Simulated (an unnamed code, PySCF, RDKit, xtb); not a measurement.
# Which structure has the formula AlSiNH5ClF+?, part 2 of 3

Only the formula AlSiNH5ClF+ is given (charge +1). Aim: find the structure of lowest free energy at 298.15 K, then its properties.

xtb, the unnamed code and PySCF; isolated molecules.

## 7. Ranking at r2SCAN-D4/def2-SVP

| label | spin | r2SCAN-D4/def2-SVP (kcal/mol) | r2SCAN-D4/def2-SVP, relaxed (kcal/mol) | time | note |
| --- | --- | --- | --- | --- | --- |
| c403b | singlet | 3.2 | 0.0 | 23 s |  |
| c894c | singlet | 0.0 | 1.1 | 13 s |  |
| c894d | singlet | 1.8 | 1.8 | 13 s |  |
| c532c | singlet | 8.6 | 6.2 | 31 s |  |
| c618b | singlet | 11.7 | 10.4 | 43 s |  |
| c618a | singlet | 11.9 | 10.5 | 16 s | same minimum as c618b |

c403b: Bond lengths: Al1–Cl2 2.073 Å, Al1–F3 1.982 Å, Al1–N4 2.062 Å, F3–Si5 1.711 Å, N4–Si5 1.805 Å, Si5–H6 1.469 Å, Si5–H7 1.470 Å, N4–H8 1.029 Å, N4–H9 1.029 Å, Al1–H10 1.553 Å. Some angles: Cl2–Al1–F3 104.1°, Cl2–Al1–N4 104.1°, F3–Al1–N4 75.4°, Al1–F3–Si5 100.5°, Al1–N4–Si5 94.4°, F3–Si5–N4 89.4°, Cl2–Al1–H10 136.2°, F3–Al1–H10 107.7°, N4–Al1–H10 112.4°, Al1–N4–H8 110.8°.

c894c: Bond lengths: Al1–Cl2 2.037 Å, Al1–F3 1.641 Å, Al1–N4 1.925 Å, N4–Si5 1.899 Å, N4–H6 1.032 Å, N4–H7 1.032 Å, Si5–H8 1.478 Å, Si5–H9 1.478 Å, Si5–H10 1.480 Å. Some angles: Cl2–Al1–F3 135.8°, Cl2–Al1–N4 118.2°, F3–Al1–N4 105.9°, Al1–N4–Si5 114.7°, Al1–N4–H6 110.2°, Al1–N4–H7 110.2°, Si5–N4–H6 109.1°, Si5–N4–H7 109.1°, N4–Si5–H8 103.2°, N4–Si5–H9 103.2°.

c894d: Bond lengths: Al1–Cl2 2.042 Å, Al1–F3 1.635 Å, Al1–N4 1.927 Å, N4–Si5 1.895 Å, N4–H6 1.033 Å, N4–H7 1.033 Å, Si5–H8 1.479 Å, Si5–H9 1.479 Å, Si5–H10 1.480 Å. Some angles: Cl2–Al1–F3 135.1°, Cl2–Al1–N4 114.6°, F3–Al1–N4 110.3°, Al1–N4–Si5 118.5°, Al1–N4–H6 108.4°, Al1–N4–H7 108.4°, Si5–N4–H6 108.9°, Si5–N4–H7 108.8°, N4–Si5–H8 103.3°, N4–Si5–H9 103.3°.

c532c: Bond lengths: Al1–Cl2 2.468 Å, Al1–F3 1.652 Å, Al1–N4 2.021 Å, Cl2–Si5 2.132 Å, N4–Si5 1.822 Å, Al1–H6 1.552 Å, N4–H7 1.029 Å, N4–H8 1.031 Å, Si5–H9 1.473 Å, Si5–H10 1.472 Å. Some angles: Al1–Cl2–Si5 80.6°, Cl2–Al1–F3 100.5°, Cl2–Al1–N4 80.7°, F3–Al1–N4 99.5°, Al1–N4–Si5 101.8°, Cl2–Si5–N4 95.1°, Cl2–Al1–H6 110.0°, F3–Al1–H6 135.0°, N4–Al1–H6 117.1°, Al1–N4–H7 114.0°.

## 8. Harmonic analysis of the finalists

The lowest few in one piece go on as finalists (c618b drops out). Harmonic vibrations at r2SCAN-D4/def2-SVP test each finalist and give the zero-point energy and the thermal terms. The first, c403b:

Contents of input.yaml:

```yaml
basis:
  gaussian:
    orbitals: def2-SVP
crystal:
  periodic: [false, false, false]
  atoms:
    - {symbol: Al, position_ang: [-0.886861, -1.620728, -1.775722]}
    - {symbol: Cl, position_ang: [-2.048191, -1.632406, -3.492576]}
    - {symbol: F, position_ang: [-1.863673, -0.417874, -0.540651]}
    - {symbol: "N", position_ang: [0.136131, 0.167395, -1.874400]}
    - {symbol: Si, position_ang: [-1.008188, 1.043207, -0.787574]}
    - {symbol: H, position_ang: [-1.885797, 1.964912, -1.521552]}
    - {symbol: H, position_ang: [-0.394032, 1.413654, 0.495123]}
    - {symbol: H, position_ang: [0.172805, 0.513896, -2.842897]}
    - {symbol: H, position_ang: [1.108010, 0.113625, -1.540661]}
    - {symbol: H, position_ang: [-0.145252, -2.680768, -0.916355]}
total_charge: 1
phonons: {}
hamiltonian:
  xc: {name: r2SCAN}
  dispersion: d4
scf:
  lower_state_search: "off"
```

Launch:

```sh
$ dft run input.yaml --threads 2 --pin off --max-ram 4350MiB --events-out events.jsonl --progress --plain --runs-dir runs
```

The program printed (excerpt; [...] marks lines left out):

```text
Warning: RAYON_NUM_THREADS=2 ignored (pool sized by the plan → 2); use --threads N
Functional definition: r2SCAN
  name "r2SCAN"
[...]
1194 factors; their error is unknown
[...]
mean field -31267.77583231 eV, -1149.0695677778 hartree, gradient 8.2e-6 eV, S^2 0.000000; 0 other end points of the search recorded, 0 dependent functions left out
[...]
reference -31267.77584434 eV, -1149.0695682198 hartree; 32, 32 occupied and 75, 75 virtual orbitals, 1194 factors
[...]
Atom 9 at    -0.145252    -2.680768    -0.916355 Å, force    -0.000146     0.000027     0.000135 eV/Å
Dipole moment:     0.896302     1.020880     0.512389 e Å
Vibrations: 58.41 140.60 181.02 307.14 359.31 481.99 503.97 543.65 557.82 572.59 650.27 715.16 727.04 744.08 860.85 918.21 960.83 971.69 1552.60 2085.50 2342.72 2389.61 3437.09 3508.69 cm⁻¹, zero-point energy 1.585191 eV
Checks for a lower state left out: stability, starts, cluster_reference, orbital_swaps, neighbouring_geometries, increment
```

It took 87 s on 2 threads of Intel Xeon 6975P-C (Granite Rapids), shared host.

## 9. c894d is a saddle point: moving off it

The lowest mode of c894d is imaginary, 27i cm⁻¹. The structure is pushed 0.25 Å along it and relaxed again.

Contents of input.yaml:

```yaml
crystal:
  periodic: [false, false, false]
  atoms:
    - symbol: Al
      position_ang: [-1.213019, -0.804631, -1.225639]
    - symbol: Cl
      position_ang: [-1.091200, -0.641851, -3.266400]
    - symbol: F
      position_ang: [-1.908205, -1.863641, -0.194075]
    - symbol: N
      position_ang: [-0.332622, 0.605913, -0.243168]
    - symbol: Si
      position_ang: [0.279335, 2.117180, -1.228875]
    - symbol: H
      position_ang: [-0.986159, 0.924612, 0.509901]
    - symbol: H
      position_ang: [0.463574, 0.214358, 0.280248]
    - symbol: H
      position_ang: [1.317669, 1.566250, -2.125390]
    - symbol: H
      position_ang: [-0.948237, 2.608436, -1.903680]
    - symbol: H
      position_ang: [0.797530, 3.034936, -0.184484]
basis:
  gaussian: {orbitals: def2-SVP}
relax: {f_tol: 0.003}
scf: {lower_state_search: "off"}
hamiltonian: {xc: {name: r2SCAN}, dispersion: d4}
total_charge: 1
```

Launch:

```sh
$ dft run input.yaml --threads 2 --pin off --max-ram 4350MiB --events-out events.jsonl --progress --plain --runs-dir runs
```

The program printed (excerpt; [...] marks lines left out):

```text
Warning: RAYON_NUM_THREADS=2 ignored (pool sized by the plan → 2); use --threads N
[...]
Functional definition: r2SCAN
  name "r2SCAN"
[...]
1194 factors; their error is unknown
[...]
mean field -31267.69347710 eV, -1149.0665412794 hartree, gradient 2.7e-6 eV, S^2 0.000000; 0 other end points of the search recorded, 0 dependent functions left out
[...]
reference -31267.69348961 eV, -1149.0665417394 hartree; 32, 32 occupied and 75, 75 virtual orbitals, 1194 factors
[...]
Atom 6 at     0.753524     0.101112    -0.026361 Å, force    -0.000676    -0.000022    -0.000416 eV/Å
Atom 7 at     1.162894     1.801165    -2.194254 Å, force     0.000267    -0.000052    -0.000153 eV/Å
Atom 8 at    -1.178559     2.478080    -1.714719 Å, force     0.000176    -0.000030    -0.000028 eV/Å
Atom 9 at     0.629200     3.078366    -0.112635 Å, force     0.000012     0.000191     0.000189 eV/Å
Dipole moment:     0.651727     0.632726     0.725290 e Å
Checks for a lower state left out: stability, starts, cluster_reference, orbital_swaps, neighbouring_geometries, increment
```

Wall time 64 s (2 threads of Intel Xeon 6975P-C (Granite Rapids), shared host).

The energy changes by -0.25 kcal/mol.

## 10. Thermal terms of the finalists

At 298.15 K and 1 atm, ideal gas, rigid rotor and harmonic oscillator:

| label | SMILES | spin | point group | lowest mode (cm⁻¹) | zero-point (kcal/mol) | G − E (kcal/mol) |
| --- | --- | --- | --- | --- | --- | --- |
| c403b | [Cl][AlH]1[NH2][SiH2][F]1 ‡ | singlet | C1 | 58 | 36.6 | 15.9 |
| c894c | [F][Al]([Cl])[NH2+][SiH3] | singlet | Cs | 12i | 36.8 | 16.5 |
| c894d | [F][Al]([Cl])[NH2+][SiH3] | singlet | C1 | 24 | 36.7 | 14.4 |
| c532c | [F][AlH]1[NH2][SiH2][Cl]1 ‡ | singlet | C1 | 36 | 36.3 | 15.2 |

Chiral structures get −RT ln 2 for their mirror image.

‡ marks the bonded skeleton alone, with all bonds drawn single: no Lewis structure was assigned that passes a check against the bond lengths.

c894c keeps an imaginary mode, a small one that points to a nearly free motion; the harmonic terms are rough for it.

## 11. Energies at the top level

Single points at CCSD(T)/def2-SVP + MP2/def2-TZVPP - MP2/def2-SVP on the refined geometries decide the order.

c403b, CCSD(T)/def2-SVP:

Contents of input.yaml:

```yaml
crystal:
  periodic: [false, false, false]
  atoms:
    - symbol: Al
      position_ang: [-0.886861, -1.620728, -1.775722]
    - symbol: Cl
      position_ang: [-2.048191, -1.632406, -3.492576]
    - symbol: F
      position_ang: [-1.863673, -0.417874, -0.540651]
    - symbol: N
      position_ang: [0.136131, 0.167395, -1.874400]
    - symbol: Si
      position_ang: [-1.008188, 1.043207, -0.787574]
    - symbol: H
      position_ang: [-1.885797, 1.964912, -1.521552]
    - symbol: H
      position_ang: [-0.394032, 1.413654, 0.495123]
    - symbol: H
      position_ang: [0.172805, 0.513896, -2.842897]
    - symbol: H
      position_ang: [1.108010, 0.113625, -1.540661]
    - symbol: H
      position_ang: [-0.145252, -2.680768, -0.916355]
basis:
  gaussian:
    orbitals: def2-SVP
total_charge: 1
correlation:
  method: ccsd_t
  frozen_orbitals: {Si: 5, Cl: 5, H: 0, F: 1, Al: 5, "N": 1}
```

Launch:

```sh
$ dft run input.yaml --threads 2 --pin off --max-ram 4350MiB --events-out events.jsonl --progress --plain --runs-dir runs
```

The program printed (excerpt; [...] marks lines left out):

```text
Warning: RAYON_NUM_THREADS=2 ignored (pool sized by the plan → 2); use --threads N
Functional definition: HF
  name "HF"
[...]
1008 factors; integrals over basis functions are off by at most 1.1e-3 eV
[...]
mean field -31202.78557919 eV, -1146.6812200275 hartree, gradient 1.2e-6 eV, S^2 0.000000; 0 other end points of the search recorded, 0 dependent functions left out
17 core orbitals not correlated: weight in the atoms' cores, before any rotation towards them, 1.000 or more for the frozen orbitals, at most 0.000 for the correlated occupied ones
reference -31202.78557919 eV, -1146.6812200275 hartree; 15, 15 occupied and 75, 75 virtual orbitals, 1008 factors
second order -17.52696753 eV of doubles, -0.00000000 eV of singles
cycle   1  -18.29011449 eV  change   -7.6e-1 eV  update   9.1e-2
[...]
cycle   8  -18.82314605 eV  change    2.6e-5 eV  update   3.0e-5
perturbative correction -0.39177919 eV, -0.0143976195 hartree
Total energy: -31222.00050442 eV, -1147.3873555054 hartree
```

Wall time 6 s (2 threads of Intel Xeon 6975P-C (Granite Rapids), shared host).

## 12. c403b at MP2/def2-TZVPP

Contents of input.yaml:

```yaml
crystal:
  periodic: [false, false, false]
  atoms:
    - {symbol: Al, position_ang: [-0.886861, -1.620728, -1.775722]}
    - {symbol: Cl, position_ang: [-2.048191, -1.632406, -3.492576]}
    - {symbol: F, position_ang: [-1.863673, -0.417874, -0.540651]}
    - {symbol: "N", position_ang: [0.136131, 0.167395, -1.874400]}
    - {symbol: Si, position_ang: [-1.008188, 1.043207, -0.787574]}
    - {symbol: H, position_ang: [-1.885797, 1.964912, -1.521552]}
    - {symbol: H, position_ang: [-0.394032, 1.413654, 0.495123]}
    - {symbol: H, position_ang: [0.172805, 0.513896, -2.842897]}
    - {symbol: H, position_ang: [1.108010, 0.113625, -1.540661]}
    - {symbol: H, position_ang: [-0.145252, -2.680768, -0.916355]}
basis:
  gaussian:
    orbitals: def2-TZVPP
total_charge: 1
correlation:
  method: mp2
  frozen_orbitals: {Si: 5, Cl: 5, H: 0, F: 1, Al: 5, "N": 1}
```

Launch:

```sh
$ dft run input.yaml --threads 2 --pin off --max-ram 4350MiB --events-out events.jsonl --progress --plain --runs-dir runs
```

The program printed (excerpt; [...] marks lines left out):

```text
Warning: RAYON_NUM_THREADS=2 ignored (pool sized by the plan → 2); use --threads N
Functional definition: HF
  name "HF"
[...]
1519 factors; integrals over basis functions are off by at most 1.0e-3 eV
[...]
mean field -31217.53498288 eV, -1147.2232506158 hartree, gradient 9.7e-7 eV, S^2 0.000000; 0 other end points of the search recorded, 0 dependent functions left out
17 core orbitals not correlated: weight in the atoms' cores, before any rotation towards them, 1.000 or more for the frozen orbitals, at most 0.000 for the correlated occupied ones
reference -31217.53498288 eV, -1147.2232506158 hartree; 15, 15 occupied and 226, 226 virtual orbitals, 1519 factors
second order -22.89666893 eV of doubles, -0.00000000 eV of singles
Total energy: -31240.43165182 eV, -1148.0646876791 hartree
```

It took 4.5 s on 2 threads of Intel Xeon 6975P-C (Granite Rapids), shared host.

## 13. c894c at CCSD(T)/def2-SVP

Contents of input.yaml:

```yaml
crystal:
  periodic: [false, false, false]
  atoms:
    - {symbol: Al, position_ang: [-3.015953, -1.230946, 0.352960]}
    - {symbol: Cl, position_ang: [-3.170867, -2.706010, 1.748844]}
    - {symbol: F, position_ang: [-4.007752, -0.568711, -0.773640]}
    - {symbol: N, position_ang: [-1.344226, -0.287234, 0.206328]}
    - {symbol: Si, position_ang: [-1.319556, 1.084941, -1.106495]}
    - {symbol: H, position_ang: [-1.080706, 0.113861, 1.120158]}
    - {symbol: H, position_ang: [-0.576648, -0.950429, 0.015494]}
    - {symbol: H, position_ang: [-1.596853, 0.356324, -2.362173]}
    - {symbol: H, position_ang: [-2.390707, 1.999634, -0.658359]}
    - {symbol: H, position_ang: [0.046169, 1.646643, -1.011374]}
basis:
  gaussian: {orbitals: def2-SVP}
correlation: {method: ccsd_t, frozen_orbitals: {Si: 5, Cl: 5, H: 0, F: 1, Al: 5, "N": 1}}
total_charge: 1
```

Launch:

```sh
$ dft run input.yaml --threads 2 --pin off --max-ram 4350MiB --events-out events.jsonl --progress --plain --runs-dir runs
```

The program printed (excerpt; [...] marks lines left out):

```text
Warning: RAYON_NUM_THREADS=2 ignored (pool sized by the plan → 2); use --threads N
Functional definition: HF
  name "HF"
[...]
1008 factors; integrals over basis functions are off by at most 1.2e-3 eV
[...]
mean field -31202.75732755 eV, -1146.6801817990 hartree, gradient 2.9e-6 eV, S^2 0.000000; 0 other end points of the search recorded, 0 dependent functions left out
17 core orbitals not correlated: weight in the atoms' cores, before any rotation towards them, 1.000 or more for the frozen orbitals, at most 0.000 for the correlated occupied ones
reference -31202.75732755 eV, -1146.6801817990 hartree; 15, 15 occupied and 75, 75 virtual orbitals, 1008 factors
second order -17.58457091 eV of doubles, -0.00000000 eV of singles
cycle   1  -18.34138576 eV  change   -7.6e-1 eV  update   9.6e-2
[...]
cycle   9  -18.87966877 eV  change   -5.8e-6 eV  update   1.2e-5
perturbative correction -0.39065031 eV, -0.0143561340 hartree
Total energy: -31222.02764663 eV, -1147.3883529633 hartree
```

It took 4.5 s on 2 threads of Intel Xeon 6975P-C (Granite Rapids), shared host.

## 14. The ranking

Energies in kcal/mol from c894d; G adds the thermal terms to the CCSD(T)/def2-SVP + MP2/def2-TZVPP - MP2/def2-SVP energy. The columns left of the relaxed level are at the tight-binding geometries.

| label | SMILES | spin | GFN2-xTB | HF/STO-3G | r2SCAN-D4/def2-SVP | r2SCAN-D4/def2-SVP, relaxed | HF/def2-SVP | MP2/def2-SVP | CCSD(T)/def2-SVP + MP2/def2-TZVPP - MP2/def2-SVP | G | share at equilibrium | T1 |
| --- | --- | --- | --- | --- | --- | --- | --- | --- | --- | --- | --- | --- |
| c894d | [F][Al]([Cl])[NH2+][SiH3] | singlet | 0.0 | 0.0 | 0.0 | 0.0 | 0.0 | 0.0 | 0.0 | 0.0 | 96.3 % | 0.012 |
| c894c | [F][Al]([Cl])[NH2+][SiH3] | singlet | -1.1 | -0.4 | -1.8 | -0.4 | -0.6 | -0.3 | 0.1 | 2.2 | 2.5 % | 0.012 |
| c403b | [Cl][AlH]1[NH2][SiH2][F]1 ‡ | singlet | 1.4 | -6.1 | 1.3 | -1.5 | -1.2 | 0.4 | 1.0 | 2.6 | 1.2 % | 0.010 |
| c532c | [F][AlH]1[NH2][SiH2][Cl]1 ‡ | singlet | -2.9 | 9.6 | 6.8 | 4.7 | 8.0 | 6.8 | 4.5 | 5.4 | < 0.1 % | 0.011 |

‡ marks the bonded skeleton alone, with all bonds drawn single: no Lewis structure was assigned that passes a check against the bond lengths.

Lowest found: c894d, `[F][Al]([Cl])[NH2+][SiH3]`, a singlet of point group C1. Bond lengths: Al1–Cl2 2.040 Å, Al1–F3 1.636 Å, Al1–N4 1.923 Å, N4–Si5 1.895 Å, N4–H6 1.032 Å, N4–H7 1.032 Å, Si5–H8 1.478 Å, Si5–H9 1.483 Å, Si5–H10 1.479 Å. Some angles: Cl2–Al1–F3 135.9°, Cl2–Al1–N4 114.4°, F3–Al1–N4 109.6°, Al1–N4–Si5 115.2°, Al1–N4–H6 108.0°, Al1–N4–H7 111.1°, Si5–N4–H6 109.5°, Si5–N4–H7 108.0°, N4–Si5–H8 103.6°, N4–Si5–H9 102.2°.

```xyz
10

Al   -1.2433   -0.7475   -1.2454
Cl   -0.6109   -1.1128   -3.1504
F    -2.5191   -1.1968   -0.3248
N    -0.1593    0.5113   -0.2765
Si    0.1607    2.1537   -1.1670
H    -0.6166    0.6950    0.6305
H     0.7535    0.1011   -0.0264
H     1.1629    1.8012   -2.1943
H    -1.1786    2.4781   -1.7147
H     0.6292    3.0784   -0.1126
```

(Part 2 of 3 ends here.)
